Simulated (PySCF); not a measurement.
# [Pb2]2+: forces at shaken geometries

Aim: move all atoms of relaxed [Pb2]2+ at random and read energies and forces. The species was built from a template and needn't be a known compound.

The runs use PySCF 2.14.0; B3LYP, Pb def2-SVP with ECP60; scalar-relativistic core potentials, no spin–orbit coupling.

3 further runs of the same task are left out: 2 for a known fault of the program, 1 that didn't finish.

### 1 Starting geometry

2 atoms, charge 2, spin multiplicity 1.

No contacts short enough for the rule that draws bonds.

Coordinates:

```xyz
2
Pb2
Pb    0.0000    0.0000    1.7813
Pb    0.0000    0.0000   -1.7813
```

An earlier session relaxed this geometry at B3LYP, Pb def2-SVP with ECP60 (singlet, point group D∞h).

Its energy there is -385.210899 Eh.

### 2 Atoms moved at random, σ = 0.06 Å

run.py (the lines that set the calculation)

```python
mol = gto.M(atom='''
Pb     0.06291     0.01480     1.78842
Pb    -0.06291    -0.01480    -1.78842''',
    basis={'Pb': 'def2-SVP'},
    ecp={'Pb': 'def2-SVP'},
    charge=2, spin=0)
mf = dft.RKS(mol, xc='B3LYP')
mf.grids.atom_grid = (50, 194)
mf = mf.density_fit()  # fitting sets: Pb def2-universal-JKFIT
mf.conv_tol = 1e-08; mf.max_cycle = 55
mf.kernel(dm0)  # dm0: the density of the relaxed state
```

The run is started by

```bash
OMP_NUM_THREADS=2 python run.py
```

Standard output:

```text
init E= -385.208438370756
  HOMO = -0.548278067501792  LUMO = -0.486690120349386  gap/eV = 1.67589
cycle= 1 E= -385.21087211575  delta_E= -0.00243  |g|= 0.00334  |ddm|= 0.0508
  HOMO = -0.547068992627807  LUMO = -0.485508814305601  gap/eV = 1.67514
cycle= 2 E= -385.210886596527  delta_E= -1.45e-05  |g|= 0.00167  |ddm|= 0.0174
  HOMO = -0.547322501073207  LUMO = -0.485739878939353  gap/eV = 1.67575
cycle= 3 E= -385.21088889272  delta_E= -2.3e-06  |g|= 0.000383  |ddm|= 0.00559
  HOMO = -0.547306848087  LUMO = -0.48572241311936  gap/eV = 1.67580
cycle= 4 E= -385.210889359688  delta_E= -4.67e-07  |g|= 4.78e-05  |ddm|= 0.00401
  HOMO = -0.547305682074509  LUMO = -0.485722062511775  gap/eV = 1.67578
cycle= 5 E= -385.210889361596  delta_E= -1.91e-09  |g|= 7.26e-06  |ddm|= 0.000229
  HOMO = -0.547303177183489  LUMO = -0.485720035886378  gap/eV = 1.67576
Extra cycle  E= -385.210889361623  delta_E= -2.71e-11  |g|= 3.88e-06  |ddm|= 3.11e-05
converged SCF energy = -385.210889361623
```

It took 0.9 s on 2 threads of Arm Neoverse V1, shared host.

Result: E = -385.210889 Eh (+0.000 eV from the relaxed state), HOMO -14.89 eV, LUMO -13.22 eV, Mulliken charge on Pb1 +1.00 e, largest force component 0.034 eV/Å. The gap is small, and the closed shell wasn't tested for a lower spin-broken solution.

```tsv
atom	Fx	Fy	Fz (eV/Å)
Pb1	0.000	-0.001	-0.034
Pb2	0.000	0.001	0.034
```

### 3 Atoms moved at random, σ = 0.15 Å

Edit run.py (the lines that set the calculation) of step 2 so:

```diff
@@ -1,4 +1,4 @@
 mol = gto.M(atom='''
-Pb     0.06291     0.01480     1.78842
-Pb    -0.06291    -0.01480    -1.78842''',
+Pb     0.10437     0.12352     1.71275
+Pb    -0.10437    -0.12352    -1.71275''',
     basis={'Pb': 'def2-SVP'},
```

The run is started by

```bash
OMP_NUM_THREADS=2 python run.py
```

Standard output:

```text
init E= -385.22002010277
  HOMO = -0.550099879197997  LUMO = -0.488274389074899  gap/eV = 1.68236
cycle= 1 E= -385.20994340072  delta_E= 0.0101  |g|= 0.0161  |ddm|= 0.151
  HOMO = -0.55533479724781  LUMO = -0.493530306554428  gap/eV = 1.68179
cycle= 2 E= -385.210100461257  delta_E= -0.000157  |g|= 0.00901  |ddm|= 0.0626
  HOMO = -0.554124354506698  LUMO = -0.492305966961105  gap/eV = 1.68216
cycle= 3 E= -385.210143045798  delta_E= -4.26e-05  |g|= 0.000947  |ddm|= 0.0217
  HOMO = -0.554158367361667  LUMO = -0.492335060034432  gap/eV = 1.68230
cycle= 4 E= -385.21014602199  delta_E= -2.98e-06  |g|= 0.000296  |ddm|= 0.00921
  HOMO = -0.55414212172936  LUMO = -0.492321420091959  gap/eV = 1.68223
cycle= 5 E= -385.210146093695  delta_E= -7.17e-08  |g|= 2.39e-05  |ddm|= 0.00145
  HOMO = -0.554149801199896  LUMO = -0.492328756100831  gap/eV = 1.68224
cycle= 6 E= -385.210146094322  delta_E= -6.28e-10  |g|= 2.33e-06  |ddm|= 0.000145
  HOMO = -0.55414898062882  LUMO = -0.492328078837156  gap/eV = 1.68223
Extra cycle  E= -385.210146094324  delta_E= -1.53e-12  |g|= 1.35e-06  |ddm|= 7.45e-06
converged SCF energy = -385.210146094324
```

It took 0.9 s on 2 threads of Arm Neoverse V1, shared host.

It gives: E = -385.210146 Eh (+0.020 eV from the relaxed state), HOMO -15.08 eV, LUMO -13.40 eV, Mulliken charge on Pb1 +1.00 e, largest force component 0.338 eV/Å. The gap is small, and the closed shell wasn't tested for a lower spin-broken solution.

```tsv
atom	Fx	Fy	Fz (eV/Å)
Pb1	0.015	0.021	0.338
Pb2	-0.015	-0.021	-0.338
```

### 4 Atoms moved at random, σ = 0.15 Å

Edit run.py (the lines that set the calculation) of step 3 so:

```diff
@@ -1,4 +1,4 @@
 mol = gto.M(atom='''
-Pb     0.10437     0.12352     1.71275
-Pb    -0.10437    -0.12352    -1.71275''',
+Pb     0.09894     0.17384     1.78718
+Pb    -0.09894    -0.17384    -1.78718''',
     basis={'Pb': 'def2-SVP'},
```

The run is started by

```bash
OMP_NUM_THREADS=2 python run.py
```

Standard output:

```text
init E= -385.201558162392
  HOMO = -0.549911067827029  LUMO = -0.488456956686731  gap/eV = 1.67225
cycle= 1 E= -385.210672884437  delta_E= -0.00911  |g|= 0.01  |ddm|= 0.156
  HOMO = -0.545683436185282  LUMO = -0.484294668570232  gap/eV = 1.67047
cycle= 2 E= -385.210807881236  delta_E= -0.000135  |g|= 0.00499  |ddm|= 0.0537
  HOMO = -0.546488682162472  LUMO = -0.48501312747188  gap/eV = 1.67284
cycle= 3 E= -385.210828935108  delta_E= -2.11e-05  |g|= 0.00118  |ddm|= 0.0171
  HOMO = -0.546456569036976  LUMO = -0.484966047886373  gap/eV = 1.67324
cycle= 4 E= -385.210833367503  delta_E= -4.43e-06  |g|= 0.000129  |ddm|= 0.0123
  HOMO = -0.546444270612779  LUMO = -0.484959297354905  gap/eV = 1.67309
cycle= 5 E= -385.210833389776  delta_E= -2.23e-08  |g|= 2.55e-05  |ddm|= 0.000822
  HOMO = -0.546437420010681  LUMO = -0.484954319014618  gap/eV = 1.67304
cycle= 6 E= -385.210833390067  delta_E= -2.91e-10  |g|= 2.72e-06  |ddm|= 9.39e-05
  HOMO = -0.546437999268251  LUMO = -0.484954865962095  gap/eV = 1.67304
Extra cycle  E= -385.21083339007  delta_E= -2.61e-12  |g|= 1.44e-06  |ddm|= 8.83e-06
converged SCF energy = -385.21083339007
```

Run time: 0.9 s. Hardware: 2 threads of Arm Neoverse V1, shared host.

Read off: E = -385.210833 Eh (+0.002 eV from the relaxed state), HOMO -14.87 eV, LUMO -13.20 eV, Mulliken charge on Pb1 +1.00 e, largest force component 0.063 eV/Å. The gap is small, and the closed shell wasn't tested for a lower spin-broken solution.

```tsv
atom	Fx	Fy	Fz (eV/Å)
Pb1	-0.013	-0.008	-0.063
Pb2	0.013	0.008	0.063
```

### 5 The displacements side by side

| σ (Å) | energy rise (eV) | harmonic estimate −½ F·u (eV) | largest force component (eV/Å) |
| --- | --- | --- | --- |
| 0.06 | 0.000 | 0.000 | 0.03 |
| 0.15 | 0.020 | 0.019 | 0.34 |
| 0.15 | 0.002 | 0.003 | 0.06 |

Every displacement raises the energy. The bases are small and lack diffuse functions. Spin–orbit coupling is left out.
